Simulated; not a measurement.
Wanted: the native input for a run.

```yaml
Task: single point
Functional: r2SCAN
Potentials_or_basis: built-in PAW
Cutoff: "500 eV (not typed: the program's choice for these potentials)"
k_mesh: 7 × 7 × 7
Occupations: gaussian, width 0.05 eV
Spin: collinear spin, ferromagnetic start
Starting_moments: "[1.0, 0.0, 0.0] μB"
Hubbard_terms: Ru d U = 4 eV
Hubbard_projectors: ortho-atomic (the default)
Double_counting: fll (the default)
```

Crystal: RuF2.

```
Ru F
1.0
     1.47662    0.85253    4.46437
    -1.47662    0.85253    4.46437
     0.00000   -1.70505    4.46437
Ru F
1 2
Cartesian
  0.0000 0.0000 0.0000
  0.0000 0.0000 3.3751
  0.0000 0.0000 10.0181
```

The cell was built by a generator and needn't be a form met in nature.

The input as run:

input.yaml

```yaml
crystal:
  lattice:
    - [1.47661794, 0.85252576, 4.46437215]
    - [-1.47661794, 0.85252576, 4.46437215]
    - [0.0, -1.70505153, 4.46437215]
  atoms:
    - { symbol: Ru, position: [0.0, 0.0, 0.0], spin: 1.0 }
    - { symbol: F, position: [0.252, 0.252, 0.252] }
    - { symbol: F, position: [0.748, 0.748, 0.748] }
hamiltonian:
  xc: r2scan
  pseudopotentials: { kind: paw }
  hubbard: { sites: [{ species: Ru, l: d, u_eff: 4.0 }] }
magnetization:
  spin_polarized: true
kpoints:
  mp_grid: { grid: [7, 7, 7] }
scf:
  occupations: { method: gaussian, width: 0.05 }
output:
  forces: true
  stress: true
  eigenvalues: true
```

Potentials or basis: built-in PAW.

Launch:

```bash
$ dft run input.yaml --threads 2 --pin off --max-ram 5632MiB --backend cpu --events-out ev --progress --plain --runs-dir out
```

It gave:

```yaml
Pressure: 31.6 GPa
Largest_force: 1.674 eV/Å
Band_gap_on_the_k_mesh: 4.39 eV, indirect (least direct gap 4.58 eV)
Net_moment: 0.00 μB per cell
Absolute_moment: 0.00 μB per cell
```

Caveat: the magnetic or orbital state may not be the lowest; the pressure on the cell as given is tens of GPa; odd divisions of the mesh miss points on the zone boundary, where band edges often lie, so the gap on the mesh can be too wide; the PAW data sets come from PBE, with cores solved anew for the run's functional, which leaves a small shift of forces and pressure; forces of over 1 eV/Å show positions far from the minimum, so gaps and moduli don't describe the material at rest; the starting moments weren't kept.

Wall time 68 s on 2 threads of Arm Neoverse V1, on a shared host, peak memory 0.78 GiB.
